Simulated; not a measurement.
**FeSe2: starts and ends of a spin-polarised SCF**

Method: DFT PBE, PAW, plane waves, scalar-relativistic.

**1. The starting structure**

The structure is orthorhombic, space group Pnnm (No. 58). Conventional cell: a = 4.783 Å, b = 5.777 Å, c = 3.579 Å, α = 90.00°, β = 90.00°, γ = 90.00°. Fe (site symmetry 2/m) is surrounded by 6 Se at 2.37 to 2.38 Å. Se (site symmetry m) has 3 Fe at 2.37 to 2.38 Å and 1 Se at 2.54 Å as nearest neighbours.

Coordinates:

```cif
data_structure
_symmetry_space_group_name_H-M 'Pnnm'
_symmetry_Int_Tables_number 58
_cell_length_a 4.7834
_cell_length_b 5.7767
_cell_length_c 3.5789
_cell_angle_alpha 90.000
_cell_angle_beta 90.000
_cell_angle_gamma 90.000
_cell_volume 98.89
loop_
_atom_site_label
_atom_site_type_symbol
_atom_site_symmetry_multiplicity
_atom_site_Wyckoff_symbol
_atom_site_fract_x
_atom_site_fract_y
_atom_site_fract_z
_atom_site_occupancy
Fe1 Fe 2 a 0.00000 0.00000 0.00000 1
Se1 Se 4 g 0.21380 0.36940 0.00000 1
```

Atoms are counted from 1 in the order of input.yaml (Se6 and so on).

The first starts: parallel moments, plain SCF; opposed moments +-, plain SCF; no spin polarisation; spin on, no moments given (the program may seed its own), plain SCF. What is tried next depends on their ends.

“Plain SCF” means no search for lower states. 

The total moment includes the space between the atomic spheres.

**2. Parallel moments, plain SCF**

Contents of input.yaml:

```yaml
crystal:
  lattice:
    - [4.7834, 0.0, 0.0]
    - [0.0, 5.7767, 0.0]
    - [0.0, 0.0, 3.5789]
  atoms:
    - { symbol: Fe, position: [0.0, 0.0, 0.0], spin: 4.0 }
    - { symbol: Fe, position: [0.5, 0.5, 0.5], spin: 4.0 }
    - { symbol: Se, position: [0.2138, 0.3694, 0.0] }
    - { symbol: Se, position: [0.7862, 0.6306, 0.0] }
    - { symbol: Se, position: [0.7138, 0.1306, 0.5] }
    - { symbol: Se, position: [0.2862, 0.8694, 0.5] }
magnetization:
  spin_polarized: true
hamiltonian:
  xc: pbe
  pseudopotentials: { kind: paw }
basis:
  ecutwfc: 420
kpoints:
  mp_grid: { grid: [4, 4, 6] }
scf:
  occupations: { method: gaussian, width: 0.1 }
  lower_state_search: "off"
output:
  forces: true
  stress: true
```

**Question.** How long does this run take on 2 threads of an x86-64 CPU, shared host, and how much memory does it need?

About 48 s, with a peak of 0.61 GiB.
